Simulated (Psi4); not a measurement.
# CH2NOSi (SMILES O=C=N[SiH2]), step by step

We compute a geometry optimisation (doublet CH2NOSi, UMP2/def2-SVPD), then the energy (singlet CH2NOSi+, MP2/def2-SVPD), then a geometry optimisation (singlet CH2NOSi+, MP2/def2-SVPD), then the energy (singlet CH2NOSi−, MP2/def2-SVPD), then a geometry optimisation (singlet CH2NOSi−, MP2/def2-SVPD) of CH2NOSi. 

Program for the calculation: Psi4 1.11.

## Step 1: The system as given

CH2NOSi: 6 atoms, total charge 0, spin state doublet. As SMILES, `O=C=N[SiH2]`. Geometry: relaxed at PBE0-D4/def2-TZVP. The run starts from this shape.

Bond lengths: O1–C2 1.164 Å, C2–N3 1.195 Å, N3–Si4 1.706 Å, Si4–H5 1.486 Å, Si4–H6 1.486 Å. Angles: O1–C2–N3 178.3°, C2–N3–Si4 162.2°, N3–Si4–H5 108.6°, N3–Si4–H6 108.6°, H5–Si4–H6 111.4°.

## Step 2: A geometry optimisation at UMP2/def2-SVPD (density fitting, density fitting for correlation) (run 1)

Contents of input.dat:

```
memory 1600 MB

molecule mol {
  0 2
  O      1.089700    -2.025700     1.610400
  C      0.648500    -1.177800     0.945400
  N      0.216300    -0.284900     0.279200
  Si    -0.683300     0.591600    -0.875300
  H      0.261300     1.214200    -1.839100
  H     -1.490500     1.618700    -0.166800
  units angstrom
  symmetry c1
}

set reference uhf
set num_frozen_docc 8

E, wfn = opt("mp2/def2-SVPD", return_wfn=True)
```

Run with:

```console
$ psi4 -n 1 input.dat output.dat
```

output.dat:

```text
Psi4 1.11 release

gradient() will perform analytic gradient computation.
    For method 'MP2', SCF Algorithm Type (re)set to DISK_DF.

   => Loading Basis Set <=

    Name: DEF2-SVPD
    Role: ORBITAL
    Keyword: BASIS

         ---------------------------------------------------------
                                   SCF
                              UHF Reference
                        1 Threads,   1525 MiB Core
         ---------------------------------------------------------

  ==> Geometry <==

    Molecular point group: c1
    Full point group: C1

    Geometry (in Angstrom), charge = 0, multiplicity = 2:

       Center              X                  Y                   Z               Mass
    ------------   -----------------  -----------------  -----------------  -----------------
         O            0.980170773317    -1.593452288643     1.408944869143    15.994914619570
         C            0.538970773317    -0.745552288643     0.743944869143    12.000000000000
         N            0.106770773317     0.147347711357     0.077744869143    14.003074004430
         SI          -0.792829226683     1.023847711357    -1.076755130857    27.976926534650
         H            0.151770773317     1.646447711357    -2.040555130857     1.007825032230
         H           -1.600029226683     2.050947711357    -0.368255130857     1.007825032230

  Running in c1 symmetry.

  Rotational constants: A =      3.74352  B =      0.08632  C =      0.08563 [cm^-1]
  Rotational constants: A = 112227.88178  B =   2587.75722  C =   2567.07956 [MHz]
  Nuclear repulsion =  130.138313311121266

  Charge       = 0
  Multiplicity = 2
  Electrons    = 37
  Nalpha       = 19
  Nbeta        = 18

  ==> Algorithm <==

  SCF Algorithm Type is DISK_DF.
  DIIS enabled.
  MOM disabled.
  Fractional occupation disabled.
  Guess Type is SAD.
  Energy threshold   = 1.00e-10
  Density threshold  = 1.00e-10
  Integral threshold = 1.00e-12

  ==> Primary Basis <==

  Basis Set: DEF2-SVPD
    Blend: DEF2-SVPD
    Number of shells: 43
    Number of basis functions: 103
    Number of Cartesian functions: 111
    Spherical Harmonics?: true
    Max angular momentum: 2

   => Loading Basis Set <=

    Name: (DEF2-SVPD AUX)
    Role: JKFIT
    Keyword: DF_BASIS_SCF

  ==> Integral Setup <==

  ==> DiskDFJK: Density-Fitted J/K Matrices <==

    J tasked:                  Yes
    K tasked:                  Yes
    wK tasked:                  No
    Integrals threads:           1
    Memory [MiB]:             1144
    Algorithm:                Core
    Integral Cache:           SAVE
    Schwarz Cutoff:          1E-12
    Fitting Condition:       1E-10

   => Auxiliary Basis Set <=

  Basis Set: (DEF2-SVPD AUX)
    Blend: DEF2-UNIVERSAL-JKFIT
    Number of shells: 125
    Number of basis functions: 393
    Number of Cartesian functions: 470
    Spherical Harmonics?: true
    Max angular momentum: 4

  Minimum eigenvalue in the overlap matrix is 9.2904850033E-05.
  Reciprocal condition number of the overlap matrix is 1.2745760076E-05.
    Using symmetric orthogonalization.

  ==> Pre-Iterations <==

  SCF Guess: Superposition of Atomic Densities via on-the-fly atomic UHF (no occupation information).

   -------------------------
    Irrep   Nso     Nmo
   -------------------------
     A        103     103
   -------------------------
    Total     103     103
   -------------------------

  ==> Iterations <==

                           Total Energy        Delta E     RMS |[F,P]|

   @DF-UHF iter SAD:  -456.14678956980356   -4.56147e+02   0.00000e+00
   @DF-UHF iter   1:  -456.97161311225256   -8.24824e-01   4.41719e-03 DIIS/ADIIS
   @DF-UHF iter   2:  -457.03470287194239   -6.30898e-02   2.82984e-03 DIIS/ADIIS
   @DF-UHF iter   3:  -457.06722324172836   -3.25204e-02   4.40922e-04 DIIS/ADIIS
   @DF-UHF iter   4:  -457.06930430176652   -2.08106e-03   2.00869e-04 DIIS/ADIIS
   @DF-UHF iter   5:  -457.06969635201409   -3.92050e-04   6.57907e-05 DIIS
   @DF-UHF iter   6:  -457.06976559539714   -6.92434e-05   2.60898e-05 DIIS
   @DF-UHF iter   7:  -457.06977871182903   -1.31164e-05   9.69309e-06 DIIS
   @DF-UHF iter   8:  -457.06978116754203   -2.45571e-06   4.12538e-06 DIIS
   @DF-UHF iter   9:  -457.06978164503278   -4.77491e-07   1.66954e-06 DIIS
   @DF-UHF iter  10:  -457.06978172411397   -7.90812e-08   7.93905e-07 DIIS
   @DF-UHF iter  11:  -457.06978174394601   -1.98320e-08   3.30297e-07 DIIS
   @DF-UHF iter  12:  -457.06978174744171   -3.49570e-09   1.19982e-07 DIIS
   @DF-UHF iter  13:  -457.06978174786616   -4.24450e-10   5.38844e-08 DIIS
   @DF-UHF iter  14:  -457.06978174795887   -9.27116e-11   3.04833e-08 DIIS
   @DF-UHF iter  15:  -457.06978174799247   -3.35945e-11   1.82637e-08 DIIS
   @DF-UHF iter  16:  -457.06978174800480   -1.23350e-11   1.13423e-08 DIIS
   @DF-UHF iter  17:  -457.06978174800855   -3.75167e-12   6.40123e-09 DIIS
   @DF-UHF iter  18:  -457.06978174800986   -1.30740e-12   3.81648e-09 DIIS
   @DF-UHF iter  19:  -457.06978174801043   -5.68434e-13   1.47878e-09 DIIS
   @DF-UHF iter  20:  -457.06978174801026    1.70530e-13   3.84650e-10 DIIS
   @DF-UHF iter  21:  -457.06978174801060   -3.41061e-13   1.46141e-10 DIIS
   @DF-UHF iter  22:  -457.06978174801037    2.27374e-13   6.76099e-11 DIIS
  Energy and wave function converged.

  ==> Post-Iterations <==

   @Spin Contamination Metric:   5.024007691E-03
   @S^2 Expected:                7.500000000E-01
   @S^2 Observed:                7.550240077E-01
   @S   Expected:                5.000000000E-01
   @S   Observed:                5.000000000E-01

    Orbital Energies [Eh]
    ---------------------

    Alpha Occupied:

[... 34 lines left out ...]
    Final Occupation by Irrep:
[... 12 lines left out ...]
    Two-Electron Energy =                 300.5923086819405512
[... 26 lines left out ...]
 Dipole Z            :          1.7255752           -2.2751166           -0.5495414
[... 70 lines left out ...]
  MAX_MOGRAD_CONVERGENCE        => (empty)
[... 56 lines left out ...]
  R_CONVERGENCE                 => (empty)
[... 50 lines left out ...]
	DF-SCS-MP2 Total Energy (a.u.)     :  -457.61348476741586
[... 94 lines left out ...]
	                                 ==> Convergence Check <==
[... 114 lines left out ...]
                           Total Energy        Delta E     RMS |[F,P]|
[... 4 lines left out ...]
   @DF-UHF iter   3:  -457.06685531044752   -1.00256e-04   3.33154e-05 DIIS
[... 3 lines left out ...]
   @DF-UHF iter   7:  -457.06686091613614   -1.38200e-08   4.86389e-07 DIIS
[... 3 lines left out ...]
   @DF-UHF iter  11:  -457.06686092573352   -3.94948e-10   4.17692e-08 DIIS
[... 3 lines left out ...]
   @DF-UHF iter  15:  -457.06686092582379   -3.41061e-13   1.82633e-09 DIIS
[... 3 lines left out ...]
   @DF-UHF iter  19:  -457.06686092582345    4.54747e-13   5.15558e-11 DIIS
[... 6 lines left out ...]
   @S^2 Observed:                7.552054066E-01
[... 10 lines left out ...]
  @DF-UHF Final Energy:  -457.06686092582345
[... 6 lines left out ...]
    Total Energy =                       -457.0668609258234483
[... 67 lines left out ...]
  DIE_IF_NOT_CONVERGED          => (empty)
[... 30 lines left out ...]
  MBIS_D_CONVERGENCE            => (empty)
[... 70 lines left out ...]
	Warning: cc_lambda option is changed to TRUE
[... 35 lines left out ...]
	DF-SOS-MP2 Total Energy (a.u.)     :  -457.60698037433212
[... 95 lines left out ...]
	Measures of convergence in internal coordinates in au.
[... 83 lines left out ...]
   @DF-UHF iter   0:  -457.05891196017615   -4.57059e+02   2.41347e-04
[... 3 lines left out ...]
   @DF-UHF iter   4:  -457.06655974757433   -2.80624e-07   1.69132e-06 DIIS
[... 3 lines left out ...]
   @DF-UHF iter   8:  -457.06655982255467   -1.34031e-09   1.09568e-07 DIIS
[... 3 lines left out ...]
   @DF-UHF iter  12:  -457.06655982323713   -1.43814e-11   8.57337e-09 DIIS
[... 3 lines left out ...]
   @DF-UHF iter  16:  -457.06655982324003    2.27374e-13   4.73770e-10 DIIS
[... 6 lines left out ...]
   @Spin Contamination Metric:   5.145557552E-03
[... 3 lines left out ...]
   @S   Observed:                5.000000000E-01
[... 13 lines left out ...]
    One-Electron Energy =                -884.0808084049563149
[... 26 lines left out ...]
 Dipole Y            :         -2.9098335            3.5173132            0.6074796
[... 69 lines left out ...]
  LS_THC_WEIGHTS_TOLERANCE      => (empty)
[... 57 lines left out ...]
  RMS_MOGRAD_CONVERGENCE        => (empty)
[... 18 lines left out ...]
	For this energy convergence, default residual convergence is:     3.16e-07
[... 36 lines left out ...]
	DF-MP2 Total Energy (a.u.)         :  -457.63107859724329
[... 99 lines left out ...]
	  Convergence Criteria     1.00e-06 *    3.00e-04 *             o    1.20e-03 *             o
[... 78 lines left out ...]
   @DF-UHF iter   2:  -457.06658438192756   -3.19623e-07   4.25099e-06 DIIS
[... 3 lines left out ...]
   @DF-UHF iter   6:  -457.06658449339392   -9.45477e-10   9.88171e-08 DIIS
[... 3 lines left out ...]
   @DF-UHF iter  10:  -457.06658449361203   -1.81899e-12   3.90439e-09 DIIS
[... 3 lines left out ...]
   @DF-UHF iter  14:  -457.06658449361271   -3.41061e-13   1.96245e-10 DIIS
[... 6 lines left out ...]
   @Spin Contamination Metric:   5.144677084E-03
[... 3 lines left out ...]
   @S   Observed:                5.000000000E-01
[... 52 lines left out ...]
    One-Electron Energy =                -884.0086120144861752
[... 26 lines left out ...]
 Dipole Y            :         -2.8995704            3.5155146            0.6159442
[... 69 lines left out ...]
  LS_THC_WEIGHTS_TOLERANCE      => (empty)
[... 57 lines left out ...]
  RMS_MOGRAD_CONVERGENCE        => (empty)
[... 18 lines left out ...]
	For this energy convergence, default residual convergence is:     3.16e-07
[... 5 lines left out ...]
                       DF-MP2

 ==============================================================================
 ==============================================================================
 ==============================================================================

	MO spaces...

	 FC   AOCC   BOCC  AVIR   BVIR   FV
	------------------------------------------
	  8    11    10    84     85     0
	Reading DF integrals from disk ...
	Number of basis functions in the DF-HF basis: 393
	Number of basis functions in the DF-CC basis: 316

	Minimum required memory for amplitudes:     19.54 MB

	Computing DF-MP2 energy using SCF MOs (Canonical DF-MP2)...
	=======================================================================
	Nuclear Repulsion Energy (a.u.)    :   128.21708699978211
	DF-HF Energy (a.u.)                :  -457.06658449361282
	REF Energy (a.u.)                  :  -457.06658449361282
	Alpha-Alpha Contribution (a.u.)    :    -0.07716810928657
	Alpha-Beta Contribution (a.u.)     :    -0.41573054899241
	Beta-Beta Contribution (a.u.)      :    -0.07159998764139
	Scaled_SS Correlation Energy (a.u.):    -0.04958936564265
	Scaled_OS Correlation Energy (a.u.):    -0.49887665879089
	DF-SCS-MP2 Total Energy (a.u.)     :  -457.61505051804636
	DF-SOS-MP2 Total Energy (a.u.)     :  -457.60703420730295
	DF-SCS(N)-MP2 Total Energy (a.u.)  :  -457.32841634420606
	DF-MP2 Correlation Energy (a.u.)   :    -0.56449864592037
	DF-MP2 Total Energy (a.u.)         :  -457.63108313953319
	=======================================================================

	Computing unrelaxed response density matrices...

	Forming independent-pairs...
	Number of alpha independent-pairs:1596
	Number of beta independent-pairs :1530
	Computing the generalized Fock matrix (GFM)...
	Computing the orbital gradient...
	Forming effective orbital gradient...
	Solving orbital Z-vector equations...

	            PCG Solver
	   ------------------------------
	Iter     RMS Z Vector        RMS Residual
	----    ---------------    ---------------
	  1         4.37e-04         6.34e-04
	  2         3.67e-04         1.83e-04
	  3         7.88e-05         9.67e-05
[... 9 lines of this table left out ...]
	 13         5.65e-08         3.41e-08

	Computing the relaxed PDMs and GFM...

	total time  =          8 seconds =       0.13 minutes

	Forming Gamma^tilde...
	Backtransforming OPDM, TPDM, and GFM to the AO basis...

	total time  =          2 seconds =       0.03 minutes
    Molecular point group: c1
    Full point group: C1

    Geometry (in Bohr), charge = 0, multiplicity = 2:

       Center              X                  Y                   Z
    ------------   -----------------  -----------------  -----------------
         O            1.884953171304    -3.057905239996     2.708235353571
         C            1.032892539568    -1.438851012929     1.428113457038
         N            0.203387230560     0.271180709750     0.150291562230
         SI          -1.522773924595     1.975467387961    -2.070362743377
         H            0.266694912541     3.147372349408    -3.876729614966
         H           -3.034921188242     3.909681826062    -0.724775688844

  -Total gradient:
     Atom            X                  Y                   Z
    ------   -----------------  -----------------  -----------------
       1        0.000021776123    -0.000072569511     0.000039964607
       2       -0.000016874073     0.000264367945    -0.000081065208
       3       -0.000050335106    -0.000270557783     0.000012842489
       4        0.000078192781    -0.000074658311     0.000100455498
       5        0.000004512011     0.000071974389    -0.000056154123
       6       -0.000037271737     0.000081443271    -0.000016043264

    			-----------------------------------------

    			 OPTKING 3.0: for geometry optimizations

    			        with contributions from

    			-----------------------------------------

	                            ===> Fragment 1 <==

	 Z (Atomic Numbers)          Masses                          Geom
	       8.000000            15.994915          1.88495317 -3.05790524  2.70823535
	       6.000000            12.000000          1.03289254 -1.43885101  1.42811346
	       7.000000            14.003074          0.20338723  0.27118071  0.15029156
	      14.000000            27.976927         -1.52277392  1.97546739 -2.07036274
	       1.000000             1.007825          0.26669491  3.14737235 -3.87672961
	       1.000000             1.007825         -3.03492119  3.90968183 -0.72477569

	 - Coordinate -           - BOHR/RAD -       - ANG/DEG -
	 R(1,2)           =         2.232948           1.181625
	 R(2,3)           =         2.290222           1.211933
	 R(3,4)           =         3.288697           1.740304
[... 9 lines of this table left out ...]
	 D(2,3,4,6)       =         2.088297         119.650618

	        --- Internal Coordinate Step in ANG or DEG, aJ/ANG or AJ/DEG ---
	-------------------------------------------------------------------------------
	           Coordinate      Previous         Force          Change          New
	           ----------      --------        ------          ------        ------
	               R(1,2)       1.18163       -0.00069       -0.00001       1.18161
	               R(2,3)       1.21193        0.00135        0.00004       1.21197
	               R(3,4)       1.74030        0.00002        0.00012       1.74042
[... 9 lines of this table left out ...]
	           D(2,3,4,6)     119.65062        0.00000       -0.00992     119.64070
	-------------------------------------------------------------------------------

	                                 ==> Convergence Check <==

	Measures of convergence in internal coordinates in au.

	Criteria marked as inactive (o), active & met (*), and active & unmet ( ).

	----------------------------------------------------------------------------------------------
	   Step    Total Energy     Delta E     Max Force     RMS Force      Max Disp      RMS Disp
	----------------------------------------------------------------------------------------------
	  Convergence Criteria     1.00e-06 *    3.00e-04 *             o    1.20e-03 *             o
	----------------------------------------------------------------------------------------------
	     4    -457.63108314   -4.54e-06      2.06e-04 *    9.54e-05 o    8.88e-04 *    4.49e-04 o  ~
	----------------------------------------------------------------------------------------------

Next Geometry in Ang
	Fragment 1 (Ang)

	    O   0.9972035389  -1.6181753137   1.4328550058
	    C   0.5465026759  -0.7612105757   0.7555918510
	    N   0.1079013819   0.1441254499   0.0796653505
	   Si  -0.8059132419   1.0454972321  -1.0957200790
	    H   0.1413600732   1.6650129852  -2.0514082802
	    H  -1.6060686032   2.0684765091  -0.3831919758

    Final optimized geometry and variables:
    Molecular point group: c1
    Full point group: C1

    Geometry (in Angstrom), charge = 0, multiplicity = 2:

    O            0.997474261434    -1.618173765394     1.433136430240
    C            0.546583193010    -0.761407165592     0.755725095715
    N            0.107627887354     0.143502651573     0.079530869688
    SI          -0.805817257898     1.045372322131    -1.095588781615
    H            0.141128869918     1.665517720799    -2.051476964170
    H           -1.606011128997     2.068914523323    -0.383534777384

    Psi4 run time: 0:01:13.33

[set-up sections that repeat, and orbital energies of the middle runs, are left out above]
```

The script printed:

```text
Optimizer: Optimization complete!
```

It took 76 s on 1 thread of Intel Xeon at 2.50GHz (Skylake/Cascade Lake), shared host; peak memory 0.67 GiB.

Step by step:

```csv
step,energy from the first frame kept (eV),largest force (eV/Å)
0,0.0000,1.7728
1,-0.0456,0.3040
2,-0.0468,0.0975
3,-0.0469,0.0142
```

After the run. Bond lengths: O1–C2 1.182 Å, C2–N3 1.212 Å, N3–Si4 1.740 Å, Si4–H5 1.482 Å, Si4–H6 1.482 Å. Angles: O1–C2–N3 178.1°, C2–N3–Si4 162.5°, N3–Si4–H5 108.5°, N3–Si4–H6 108.5°, H5–Si4–H6 111.5°.

## Step 3: The singlet cation: the energy at MP2/def2-SVPD (density fitting, density fitting for correlation) (run 2)

Contents of ch2nosi.sdf:

```

     RDKit          3D

  6  5  0  0  0  0  0  0  0  0999 V2000
    1.1070   -2.0504    1.6346 O   0  0  0  0  0  0  0  0  0  0  0  0
    0.6561   -1.1937    0.9572 C   0  0  0  0  0  0  0  0  0  0  0  0
    0.2172   -0.2887    0.2810 N   0  0  0  0  0  0  0  0  0  0  0  0
   -0.6963    0.6131   -0.8941 Si  0  0  0  0  0  4  0  0  0  0  0  0
    0.2507    1.2333   -1.8500 H   0  0  0  0  0  0  0  0  0  0  0  0
   -1.4965    1.6367   -0.1821 H   0  0  0  0  0  0  0  0  0  0  0  0
  2  1  2  0
  3  2  2  0
  4  3  2  0
  5  4  1  0
  6  4  1  0
M  CHG  1   3   1
M  END
$$$$
```

Contents of job.py:

```python
import psi4
from rdkit import Chem

psi4.set_memory(1600000000)
psi4.set_num_threads(1)
psi4.core.set_output_file('ch2nosi.out', False)

rd = Chem.SDMolSupplier('ch2nosi.sdf', removeHs=False, sanitize=False)[0]
xyz = rd.GetConformer().GetPositions()
atoms = '\n'.join(f'{a.GetSymbol()} {x:.4f} {y:.4f} {z:.4f}' for a, (x, y, z) in zip(rd.GetAtoms(), xyz))
molecule = psi4.geometry('1 1\n' + atoms + '\nsymmetry c1')

psi4.set_options({
    'basis': 'def2-SVPD',
    'num_frozen_docc': 8,
})

e_tot, wfn = psi4.energy("mp2", return_wfn=True)
print('E =', round(e_tot, 9))
```

Run with:

```console
$ python job.py
```

ch2nosi.out (excerpt; [...] marks lines left out):

```text
[...]
  Running in c1 symmetry.
[...]
  Nuclear repulsion =  128.217434193450941
[...]
  Multiplicity = 1
[...]
  Nalpha       = 18
  Nbeta        = 18
[...]
    Number of basis functions: 103
[...]
   @DF-RHF iter   1:  -456.63091979767279   -5.95808e-01   4.72006e-03 ADIIS/DIIS
[...]
   @DF-RHF iter  13:  -456.75327025591929   -1.93836e-11   5.46091e-09 DIIS
[...]
    Orbital Energies [Eh]
    ---------------------
    Doubly Occupied:
       1A    -69.129145     2A    -20.820585     3A    -15.820245
       4A    -11.637298     5A     -6.485585     6A     -4.597065
       7A     -4.593963     8A     -4.593350     9A     -1.635978
      10A     -1.457799    11A     -1.065941    12A     -0.913510
      13A     -0.863172    14A     -0.849134    15A     -0.837377
      16A     -0.763857    17A     -0.672092    18A     -0.659038
[...]
  @DF-RHF Final Energy:  -456.75327025591929
   => Energetics <=
    Nuclear Repulsion Energy =            128.2174341934509414
    One-Electron Energy =                -875.1511403194688228
    Two-Electron Energy =                 290.1804358700986199
    Total Energy =                       -456.7532702559192899
[...]
```

On the terminal:

```text
E = -457.318694729
```

Wall time 6 s (1 thread of Intel Xeon at 2.50GHz (Skylake/Cascade Lake), shared host); peak memory 0.25 GiB.

(Part 1 of 3 ends here.)
